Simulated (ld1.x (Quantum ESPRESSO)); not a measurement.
# Scandium: generating and testing a TM potential

Aim: build the potential from the settings below, then test how well it stands in for the atom: other configurations, scattering, ghost states and the plane-wave cutoff that it needs.

The numbers are computed with ld1.x (Quantum ESPRESSO) 7.5 (LDA (PW92), scalar-relativistic, spin-unpolarised reference atom).

## 1. The atom and the settings

The settings as typed:

* element: scandium (Sc, Z = 21)
* type: norm-conserving Troullier–Martins (Kleinman–Bylander form)
* frozen core: [Ne] 3s2
* valence charge: 9
* reference configuration: 3p6 3d1 4s1 4p1
* partial waves: 4s (bound): rc 2.85 bohr; 3p (bound): rc 1.80 bohr; 3d (bound): rc 2.10 bohr
* occupied shells without a wave: 4p
* local potential: the d channel
* core correction: not asked for

The outer shells as boxes (Hund's rule for the drawing; the calculation is spin-unpolarised):

```
[Ne] core
3s [↑↓]
3p [↑↓][↑↓][↑↓]
3d [↑ ][  ][  ][  ][  ]
4s [↑ ]
4p [↑ ][  ][  ]
```

## 2. The generation run

File Sc.in:

```
 &input
   title='Sc', zed=21., rel=1, dft='PW', iswitch=3,
   config='[Ar] 3d1 4s1 4p1',
   nld=3, rlderiv=3.10, eminld=-5.0, emaxld=5.0, deld=0.02
 /
 &inputp
   pseudotype=2, tm=.true., lloc=2,
   nlcc=.false.,
   file_pseudopw='Sc.UPF', file_wfcaegen='ae.wfc', file_wfcncgen='nc.wfc', file_beta='beta', file_chi='chi'
 /
3
4S  1  0   1.00   0.00  2.85  2.85  0.0
3P  2  1   6.00   0.00  1.80  1.80  0.0
3D  3  2   1.00   0.00  2.10  2.10  0.0
 &test
   configts(1)='3p6 3d1 4s1 4p1'
 /
```

On the command line:

```
ld1.x < Sc.in > Sc.out
```

Output in Sc.out (without the banner and most projector matrices):

```text
     Program LD1 v.7.5
     --------------------------- All-electron run ----------------------------

     Sc
     scalar relativistic calculation

     atomic number is 21.00
     dft =PW   lsd =0 sic =0 latt =0  beta=0.20 tr2=1.0E-14
     Exchange-correlation= PW
                           (   1   4   0   0   0   0   0)
     mesh =1173 r(mesh) = 100.03074 a.u. xmin = -7.00 dx = 0.01250
     1 Ry =  13.60569312 eV, c = 137.03599908

     n l     nl                  e(Ry)          e(Ha)          e(eV)
     1 0     1S 1( 2.00)      -322.3991      -161.1996     -4386.4636
     2 0     2S 1( 2.00)       -34.8557       -17.4279      -474.2363
     2 1     2P 1( 6.00)       -28.6136       -14.3068      -389.3072
     3 0     3S 1( 2.00)        -4.1166        -2.0583       -56.0088
     3 1     3P 1( 6.00)        -2.5617        -1.2809       -34.8542
     3 2     3D 1( 1.00)        -0.3361        -0.1681        -4.5731
     4 0     4S 1( 1.00)        -0.3681        -0.1841        -5.0088
     4 1     4P 1( 1.00)        -0.1541        -0.0771        -2.0967

     final scf error:  7.0E-15 reached in  38 iterations

     Etot =   -1524.430768 Ry,    -762.215384 Ha,  -20740.937210 eV

     Ekin =    1535.094464 Ry,     767.547232 Ha,   20886.024190 eV
     Encl =   -3623.132101 Ry,   -1811.566050 Ha,  -49295.223505 eV
     Eh   =     637.716057 Ry,     318.858028 Ha,    8676.568967 eV
     Exc  =     -74.109187 Ry,     -37.054594 Ha,   -1008.306862 eV

     normalization and overlap integrals

     s(1S/1S) =  1.000000  <r> =   0.0732  <r2> =    0.0072  r(max) =   0.0476
     s(2S/2S) =  1.000000  <r> =   0.3446  <r2> =    0.1405  r(max) =   0.2845
     s(2P/2P) =  1.000000  <r> =   0.3082  <r2> =    0.1174  r(max) =   0.2329
     s(3S/3S) =  1.000000  <r> =   1.0768  <r2> =    1.3394  r(max) =   0.9213
     s(3P/3P) =  1.000000  <r> =   1.1694  <r2> =    1.6146  r(max) =   0.9685
     s(3D/3D) =  1.000000  <r> =   1.7837  <r2> =    4.2952  r(max) =   1.0974
     s(4S/4S) =  1.000000  <r> =   3.6042  <r2> =   14.9422  r(max) =   3.0207
     s(4P/4P) =  1.000000  <r> =   4.8182  <r2> =   27.0372  r(max) =   3.9274

     ------------------------ End of All-electron run ------------------------

     --------------------- Generating NC pseudopotential ---------------------

      Generating local pot.: lloc=2, matching radius rcloc =   2.1000

      Wfc   4S  rcut= 2.873  Using Troullier-Martins method

      Wfc   3P  rcut= 1.787  Using Troullier-Martins method

     ------------------- End of pseudopotential generation -------------------

     [... the all-electron block is printed once more ...]


     Computing logarithmic derivative in   3.11661
     Computing logarithmic derivative in   3.11661
     Computing the partial wave expansion
     R is outside the sphere for l=    0 j= 0.00
     R is outside the sphere for l=    1 j= 0.00
       no projector for channel:   2

     ---------------------- Testing the pseudopotential ----------------------

     Sc
     scalar relativistic calculation

     atomic number is 21.00   valence charge is  9.00
     dft =PW   lsd =0 sic =0 latt =0  beta=0.20 tr2=1.0E-14
     mesh =1173 r(mesh) = 100.03074 xmin = -7.00 dx = 0.01250

     n l     nl             e AE (Ry)        e PS (Ry)    De AE-PS (Ry)
     2 1     3P   1( 6.00)       -2.56173       -2.56174        0.00000
     3 2     3D   1( 1.00)       -0.33612       -0.33612        0.00000
     1 0     4S   1( 1.00)       -0.36814       -0.36814        0.00000
     3 1     4P   1( 1.00)       -0.15410       -0.14767       -0.00643  !

     eps = 3.1E-15  iter = 20

     Etot =   -1524.430768 Ry,    -762.215384 Ha,  -20740.937210 eV
     Etotps =   -57.845633 Ry,     -28.922816 Ha,    -787.029926 eV

     Ekin =      30.527813 Ry,      15.263906 Ha,     415.352052 eV
     Encl =    -137.004402 Ry,     -68.502201 Ha,   -1864.039850 eV
     Ehrt =      44.158583 Ry,      22.079291 Ha,     600.808125 eV
     Ecxc =      -8.175981 Ry,      -4.087991 Ha,    -111.239894 eV
     Epseu=      12.648355 Ry,       6.324178 Ha,     172.089642 eV

     ---------------------- End of pseudopotential test ----------------------
```

It took 5 s on 1 thread of Intel Xeon Platinum 8175M at 2.50GHz, shared host. This counts the later configuration tests of the new file too.

All-electron and pseudo partial waves u(r) = r·R(r), from the program's wave files:

| r (bohr) | 3d AE | 3d PS | 4s AE | 4s PS |
| --- | --- | --- | --- | --- |
| 0.143 | 0.0558 | 0.0091 | 0.0918 | 0.0126 |
| 0.285 | 0.2154 | 0.0665 | 0.1403 | 0.0258 |
| 0.428 | 0.3920 | 0.1950 | -0.0183 | 0.0401 |
| 0.570 | 0.5351 | 0.3755 | -0.1751 | 0.0561 |
| 0.713 | 0.6348 | 0.5637 | -0.2577 | 0.0746 |
| 0.855 | 0.6931 | 0.7082 | -0.2633 | 0.0962 |
| 0.998 | 0.7194 | 0.7851 | -0.2128 | 0.1218 |
| 1.140 | 0.7226 | 0.7976 | -0.1297 | 0.1516 |
| 1.283 | 0.7103 | 0.7682 | -0.0305 | 0.1865 |
| 1.425 | 0.6880 | 0.7216 | 0.0709 | 0.2261 |
| 1.568 | 0.6593 | 0.6735 | 0.1685 | 0.2705 |
| 1.710 | 0.6274 | 0.6312 | 0.2565 | 0.3178 |
| 1.853 | 0.5935 | 0.5939 | 0.3340 | 0.3668 |
| 1.995 | 0.5595 | 0.5595 | 0.3993 | 0.4146 |
| 2.138 | 0.5256 | 0.5256 | 0.4533 | 0.4592 |
| 2.280 | 0.4930 | 0.4930 | 0.4961 | 0.4979 |
| 2.423 | 0.4615 | 0.4615 | 0.5292 | 0.5296 |
| 2.565 | 0.4316 | 0.4316 | 0.5533 | 0.5533 |
| 2.708 | 0.4032 | 0.4032 | 0.5695 | 0.5695 |
| 2.850 | 0.3765 | 0.3765 | 0.5788 | 0.5788 |
| 2.992 | 0.3513 | 0.3513 | 0.5823 | 0.5823 |
| 3.135 | 0.3275 | 0.3275 | 0.5806 | 0.5806 |
| 3.278 | 0.3051 | 0.3051 | 0.5747 | 0.5747 |
| 3.420 | 0.2842 | 0.2842 | 0.5652 | 0.5652 |
| 3.563 | 0.2645 | 0.2645 | 0.5527 | 0.5527 |
| 3.705 | 0.2462 | 0.2462 | 0.5380 | 0.5380 |

## 3. Testing the new file in other configurations

File Sc.test.in:

```
 &input
   title='Sc', zed=21., rel=1, dft='PW', iswitch=2,
   config='[Ar] 3d1 4s1 4p1'
 /
 &test
   file_pseudo='Sc.UPF', nconf=10,
   configts(1)='3p6 3d1 4s1 4p1',
   configts(2)='3p6 3d1 4s2 4p0',
   configts(3)='3p6 3d1 4s1 4p0',
   configts(4)='3p6 3d1 4s0 4p0',
   configts(5)='3p6 3d0 4s0 4p0',
   configts(6)='3p6 3d0 4s2 4p0',
   configts(7)='3p6 3d1 4s1.5 4p0',
   configts(8)='3p5 3d1 4s2 4p0',
   configts(9)='3p6 3d1 4s1 4p1', lsdts(9)=1,
   configts(10)='3p6 3d1 4s2 4p0', lsdts(10)=1
 /
```

On the command line:

```
ld1.x < Sc.test.in > Sc.test.out
```

Sc.test.out, the pseudopotential blocks, each with the warnings that came before it:

```text
     ---------------------- Testing the pseudopotential ----------------------

     Sc
     scalar relativistic calculation

     atomic number is 21.00   valence charge is  9.00
     dft =PW   lsd =0 sic =0 latt =0  beta=0.20 tr2=1.0E-14
     mesh =1173 r(mesh) = 100.03074 xmin = -7.00 dx = 0.01250

     n l     nl             e AE (Ry)        e PS (Ry)    De AE-PS (Ry)
     2 1     3P   1( 6.00)       -2.56173       -2.56174        0.00000
     3 2     3D   1( 1.00)       -0.33612       -0.33612        0.00000
     1 0     4S   1( 1.00)       -0.36814       -0.36814        0.00000
     3 1     4P   1( 1.00)       -0.15410       -0.14767       -0.00643  !

     eps = 3.2E-15  iter = 20

     Etot =   -1524.430768 Ry,    -762.215384 Ha,  -20740.937210 eV
     Etotps =   -57.845633 Ry,     -28.922816 Ha,    -787.029926 eV

     Ekin =      30.527813 Ry,      15.263906 Ha,     415.352052 eV
     Encl =    -137.004402 Ry,     -68.502201 Ha,   -1864.039850 eV
     Ehrt =      44.158583 Ry,      22.079291 Ha,     600.808125 eV
     Ecxc =      -8.175981 Ry,      -4.087991 Ha,    -111.239894 eV
     Epseu=      12.648355 Ry,       6.324178 Ha,     172.089642 eV

     ---------------------- End of pseudopotential test ----------------------

     ---------------------- Testing the pseudopotential ----------------------

     Sc
     [...]
     n l     nl             e AE (Ry)        e PS (Ry)    De AE-PS (Ry)
     2 1     3P   1( 6.00)       -2.46714       -2.46624       -0.00090
     3 2     3D   1( 1.00)       -0.25182       -0.24829       -0.00353
     1 0     4S   1( 2.00)       -0.31549       -0.31121       -0.00429
     3 1     4P   1( 0.00)       -0.11174       -0.10298       -0.00876  !

     eps = 9.9E-15  iter = 18

     Etot =   -1524.639447 Ry,    -762.319723 Ha,  -20743.776439 eV
     Etotps =   -58.059701 Ry,     -29.029851 Ha,    -789.942477 eV
     dEtot_ae =      -0.208679 Ry
     dEtot_ps =      -0.214069 Ry,   Delta E=       0.005389 Ry

     [...]
     ---------------------- End of pseudopotential test ----------------------

     ---------------------- Testing the pseudopotential ----------------------

     Sc
     [...]
     n l     nl             e AE (Ry)        e PS (Ry)    De AE-PS (Ry)
     2 1     3P   1( 6.00)       -2.98691       -2.97858       -0.00833  !
     3 2     3D   1( 1.00)       -0.75184       -0.74372       -0.00812  !
     1 0     4S   1( 1.00)       -0.73155       -0.72592       -0.00562  !
     3 1     4P   1( 0.00)       -0.47563       -0.46065       -0.01497  !

     eps = 3.2E-15  iter = 14

     Etot =   -1524.120473 Ry,    -762.060237 Ha,  -20736.715438 eV
     Etotps =   -57.545635 Ry,     -28.772818 Ha,    -782.948252 eV
     dEtot_ae =       0.310295 Ry
     dEtot_ps =       0.299997 Ry,   Delta E=       0.010297 Ry

     [...]
     ---------------------- End of pseudopotential test ----------------------

     ---------------------- Testing the pseudopotential ----------------------

     Sc
     [...]
     n l     nl             e AE (Ry)        e PS (Ry)    De AE-PS (Ry)
     2 1     3P   1( 6.00)       -3.59932       -3.58148       -0.01784  !
     3 2     3D   1( 1.00)       -1.33244       -1.31812       -0.01432  !
     1 0     4S   1( 0.00)       -1.16411       -1.15810       -0.00601  !
     3 1     4P   1( 0.00)       -0.85365       -0.83043       -0.02321  !

     eps = 2.6E-16  iter = 12

     Etot =   -1523.168288 Ry,    -761.584144 Ha,  -20723.760300 eV
     Etotps =   -56.599518 Ry,     -28.299759 Ha,    -770.075673 eV
     dEtot_ae =       1.262480 Ry
     dEtot_ps =       1.246115 Ry,   Delta E=       0.016365 Ry

     [...]
     ---------------------- End of pseudopotential test ----------------------

     Warning: n=1, l=0 expected 0 nodes, found 1
     ---------------------- Testing the pseudopotential ----------------------

     Sc
     [...]
     n l     nl             e AE (Ry)        e PS (Ry)    De AE-PS (Ry)
     2 1     3P   1( 6.00)       -4.75073       -4.72356       -0.02717  !
     3 2     3D   1( 0.00)       -2.39133       -2.35451       -0.03682  !
     1 0     4S   1( 0.00)       -1.81793       -1.81793        0.00000
     3 1     4P   1( 0.00)       -1.43300       -1.39124       -0.04176  !

     eps = 2.1E-15  iter =  7

     Etot =   -1521.323950 Ry,    -760.661975 Ha,  -20698.666805 eV
     Etotps =   -54.778179 Ry,     -27.389090 Ha,    -745.295100 eV
     dEtot_ae =       3.106818 Ry
     dEtot_ps =       3.067453 Ry,   Delta E=       0.039364 Ry

     [...]
     ---------------------- End of pseudopotential test ----------------------

     ---------------------- Testing the pseudopotential ----------------------

     Sc
     [...]
     n l     nl             e AE (Ry)        e PS (Ry)    De AE-PS (Ry)
     2 1     3P   1( 6.00)       -3.36852       -3.36599       -0.00252
     3 2     3D   1( 0.00)       -1.06209       -1.04796       -0.01413  !
     1 0     4S   1( 2.00)       -0.84212       -0.83047       -0.01165  !
     3 1     4P   1( 0.00)       -0.55488       -0.53600       -0.01888  !

     eps = 7.7E-15  iter = 13

     Etot =   -1524.006484 Ry,    -762.003242 Ha,  -20735.164536 eV
     Etotps =   -57.432989 Ry,     -28.716495 Ha,    -781.415629 eV
     dEtot_ae =       0.424284 Ry
     dEtot_ps =       0.412643 Ry,   Delta E=       0.011640 Ry

     [...]
     ---------------------- End of pseudopotential test ----------------------

     ---------------------- Testing the pseudopotential ----------------------

     Sc
     [...]
     n l     nl             e AE (Ry)        e PS (Ry)    De AE-PS (Ry)
     2 1     3P   1( 6.00)       -2.71355       -2.70935       -0.00420
     3 2     3D   1( 1.00)       -0.48968       -0.48415       -0.00553  !
     1 0     4S   1( 1.50)       -0.51674       -0.51181       -0.00493
     3 1     4P   1( 0.00)       -0.28598       -0.27425       -0.01172  !

     eps = 4.5E-15  iter = 19

     Etot =   -1524.432075 Ry,    -762.216038 Ha,  -20740.955002 eV
     Etotps =   -57.854614 Ry,     -28.927307 Ha,    -787.152121 eV
     dEtot_ae =      -0.001308 Ry
     dEtot_ps =      -0.008981 Ry,   Delta E=       0.007674 Ry

     [...]
     ---------------------- End of pseudopotential test ----------------------

     ---------------------- Testing the pseudopotential ----------------------

     Sc
     [...]
     n l     nl             e AE (Ry)        e PS (Ry)    De AE-PS (Ry)
     2 1     3P   1( 5.00)       -3.47244       -3.49377        0.02133  !
     3 2     3D   1( 1.00)       -1.14228       -1.14019       -0.00209
     1 0     4S   1( 2.00)       -0.85874       -0.84475       -0.01399  !
     3 1     4P   1( 0.00)       -0.56470       -0.54635       -0.01835  !

     eps = 5.1E-15  iter = 19

     Etot =   -1521.688422 Ry,    -760.844211 Ha,  -20703.625694 eV
     Etotps =   -55.096716 Ry,     -27.548358 Ha,    -749.629012 eV
     dEtot_ae =       2.742346 Ry
     dEtot_ps =       2.748916 Ry,   Delta E=      -0.006571 Ry

     [...]
     ---------------------- End of pseudopotential test ----------------------

     ---------------------- Testing the pseudopotential ----------------------

     Sc
     [...]
     n l     nl             e AE (Ry)        e PS (Ry)    De AE-PS (Ry)
     2 1     3P   1( 3.00)       -2.57502       -2.58017        0.00515  !
     3 2     3D   1( 1.00)       -0.35618       -0.36011        0.00393
     1 0     4S   1( 1.00)       -0.39799       -0.39793       -0.00006
     3 1     4P   1( 1.00)       -0.17610       -0.16880       -0.00730  !
     2 1     3P   2( 3.00)       -2.50876       -2.49808       -0.01068  !
     3 2     3D   2( 0.00)       -0.27102       -0.26229       -0.00873  !
     1 0     4S   2( 0.00)       -0.28098       -0.27926       -0.00172
     3 1     4P   2( 0.00)       -0.08520       -0.07959       -0.00561  !

     eps = 8.7E-15  iter = 25

     Etot =   -1524.497600 Ry,    -762.248800 Ha,  -20741.846506 eV
     Etotps =   -57.915558 Ry,     -28.957779 Ha,    -787.981307 eV
     dEtot_ae =      -0.066832 Ry
     dEtot_ps =      -0.069925 Ry,   Delta E=       0.003093 Ry

     [...]
     ---------------------- End of pseudopotential test ----------------------

     ---------------------- Testing the pseudopotential ----------------------

     Sc
     [...]
     n l     nl             e AE (Ry)        e PS (Ry)    De AE-PS (Ry)
     2 1     3P   1( 3.00)       -2.48900       -2.49368        0.00468
     3 2     3D   1( 1.00)       -0.27141       -0.27187        0.00046
     1 0     4S   1( 1.00)       -0.32441       -0.32016       -0.00425
     3 1     4P   1( 0.00)       -0.11613       -0.10695       -0.00919  !
     2 1     3P   2( 3.00)       -2.43502       -2.42372       -0.01130  !
     3 2     3D   2( 0.00)       -0.22460       -0.21403       -0.01057  !
     1 0     4S   2( 1.00)       -0.30422       -0.29933       -0.00489
     3 1     4P   2( 0.00)       -0.10640       -0.09785       -0.00855  !

     eps = 8.1E-15  iter = 25

     Etot =   -1524.651162 Ry,    -762.325581 Ha,  -20743.935826 eV
     Etotps =   -58.074197 Ry,     -29.037099 Ha,    -790.139706 eV
     dEtot_ae =      -0.220394 Ry
     dEtot_ps =      -0.228565 Ry,   Delta E=       0.008170 Ry

     [...]
     ---------------------- End of pseudopotential test ----------------------
```

Energies count from the reference configuration 3p6 3d1 4s1 4p1; the error is all-electron less pseudo. Spin-polarised rows fill open shells by Hund's rule and count from the unpolarised reference. A star marks tests that logged a warning.

```csv
valence configuration,charge,ΔE all-electron (eV),error AE − PS (meV)
3p6 3d1 4s2 4p0,0,-2.839,+73
3p6 3d1 4s1 4p0,+1,4.222,+140
3p6 3d1 4s0 4p0,+2,17.177,+223
3p6 3d0 4s0 4p0 *,+3,42.270,+536
3p6 3d0 4s2 4p0,+1,5.773,+158
3p6 3d1 4s1.5 4p0,+0.5,-0.018,+104
3p5 3d1 4s2 4p0,+1,37.312,-89
3p6 3d1 4s1 4p1 (spin-polarised),0,-0.909,+42
3p6 3d1 4s2 4p0 (spin-polarised),0,-2.999,+111
```

## 4. Logarithmic derivatives

Taken from the files of the generation run. The phase is arctan(r·u′/u) with u = r·R, unwrapped, with energies in Ry. A pole is an energy at which the radial function vanishes at the test radius. The pseudo phase is shifted by a multiple of π to meet the all-electron one at the reference energy. Levels narrower than the energy grid can be missing from the poles. The last column is the largest difference on the grid between −1 and +1 Ry.

| channel | radius (bohr) | reference (Ry) | poles AE | poles PS | window around the reference with phases within 0.05 rad (Ry) | largest difference near zero (rad) |
| --- | --- | --- | --- | --- | --- | --- |
| s | 3.12 | -0.37 | -4.10, 1.15 | 0.95, 3.51 | -4.1 to 1.2 | 0.036 |
| p | 3.12 | -2.56 | -2.54, 1.88 | -2.54, 2.00 | below -0.2 | 0.159 |
| d | 3.12 | -0.34 | -0.16, 3.07 | -0.16, 3.50 | below 0.7 | 0.145 |

Phases (rad) along the scan:

| E (Ry) | p AE | p PS | s AE | s PS |
| --- | --- | --- | --- | --- |
| -5.00 | 1.418 | 1.418 | 1.413 | -1.727 |
| -4.48 | 1.408 | 1.408 | 1.398 | -1.738 |
| -3.96 | 1.395 | 1.395 | -1.735 | -1.751 |
| -3.44 | 1.377 | 1.377 | -1.763 | -1.768 |
| -2.92 | 1.342 | 1.342 | -1.787 | -1.791 |
| -2.40 | -1.743 | -1.743 | -1.820 | -1.824 |
| -1.88 | -1.817 | -1.815 | -1.872 | -1.876 |
| -1.36 | -1.878 | -1.875 | -1.969 | -1.974 |
| -0.84 | -1.986 | -1.979 | -2.231 | -2.236 |
| -0.32 | -2.273 | -2.240 | -3.416 | -3.416 |
| 0.20 | -3.437 | -3.278 | -4.399 | -4.411 |
| 0.72 | -4.359 | -4.303 | -4.626 | -4.651 |
| 1.24 | -4.592 | -4.566 | -4.727 | -4.782 |
| 1.76 | -4.696 | -4.677 | -4.799 | -4.969 |
| 2.28 | -4.765 | -4.749 | -4.874 | -6.772 |
| 2.80 | -4.831 | -4.813 | -4.984 | -7.702 |
| 3.32 | -4.916 | -4.895 | -5.247 | -7.827 |
| 3.84 | -5.082 | -5.053 | -6.372 | -7.894 |
| 4.36 | -5.699 | -5.693 | -7.394 | -7.952 |
| 4.88 | -7.194 | -7.286 | -7.630 | -8.024 |

## 5. Plane-wave convergence, by spherical Bessel functions

This step uses the generator's waves and projectors in a separate script. Basis: spherical Bessel functions vanishing at 20 bohr, q² up to the cutoff; potential fixed at the reference.

All-electron valence levels (Ry): 4s -0.3681, 3p -2.5617, 4p -0.1541, 3d -0.3361. The lowest levels of each channel (Ry) by cutoff; the last column sums, over occupied levels, occupation times the distance from the level at 400 Ry. A positive value at high cutoff is not a bound level.

| cutoff (Ry) | s #1 | s #2 | p #1 | p #2 | d #1 | f #1 | Σ f·Δε (mRy) |
| --- | --- | --- | --- | --- | --- | --- | --- |
| 8 | -3.9327 | -0.3666 | -1.6947 | -0.1023 | -0.0106 | 0.0852 | 5575.0 |
| 15 | -6.3461 | -0.3681 | -2.3746 | -0.1355 | -0.0384 | 0.0852 | 1432.8 |
| 25 | -7.2944 | -0.3681 | -2.5440 | -0.1450 | -0.1862 | 0.0852 | 259.2 |
| 45 | -7.4740 | -0.3681 | -2.5615 | -0.1476 | -0.3325 | 0.0852 | 5.2 |
| 60 | -7.4749 | -0.3681 | -2.5616 | -0.1477 | -0.3360 | 0.0852 | 1.0 |
| 70 | -7.4756 | -0.3681 | -2.5617 | -0.1477 | -0.3360 | 0.0852 | 0.4 |
| 90 | -7.4759 | -0.3681 | -2.5617 | -0.1477 | -0.3361 | 0.0852 | 0.0 |
| 400 | -7.4760 | -0.3681 | -2.5617 | -0.1477 | -0.3361 | 0.0852 | 0.0 |

The sum stays within 10 mRy from 45 Ry and within 1 mRy from 70 Ry. The sum leaves out empty levels, which can need more. Ghost test: ghost state, bound below the all-electron valence or empty levels of the same l: s at -101.7 eV.

## 6. Results

| quantity | value |
| --- | --- |
| cutoffs for 10 and 1 mRy, occupied levels | 45 Ry and 70 Ry |
| bound ghosts | s at -101.72 eV |
| largest miss of a reference level | 87 meV (4p) |
| largest test error (AE − PS), unpolarised tests | +536 meV, for 3p6 3d0 4s0 4p0 (this test logged a warning) |
| largest phase difference near zero energy, channels read | 0.159 rad |

What this shows: It has a bound ghost (s), a state that the atom doesn't have, and that rules the file out. Already in the reference configuration the 4p level is off by 87 meV; it has no partial wave or projector of its own. By total energies transferability is poor: the largest error is 536 meV on 42.3 eV, for 3p6 3d0 4s0 4p0. The potential is of middling hardness: the looser tolerance needs 45 Ry. The slowest occupied level is 3d: taken alone it needs 50 Ry to come within 1 mRy, against 35 Ry for 4p. Near zero energy the largest phase difference among the channels read is 0.16 rad, in the p channel.
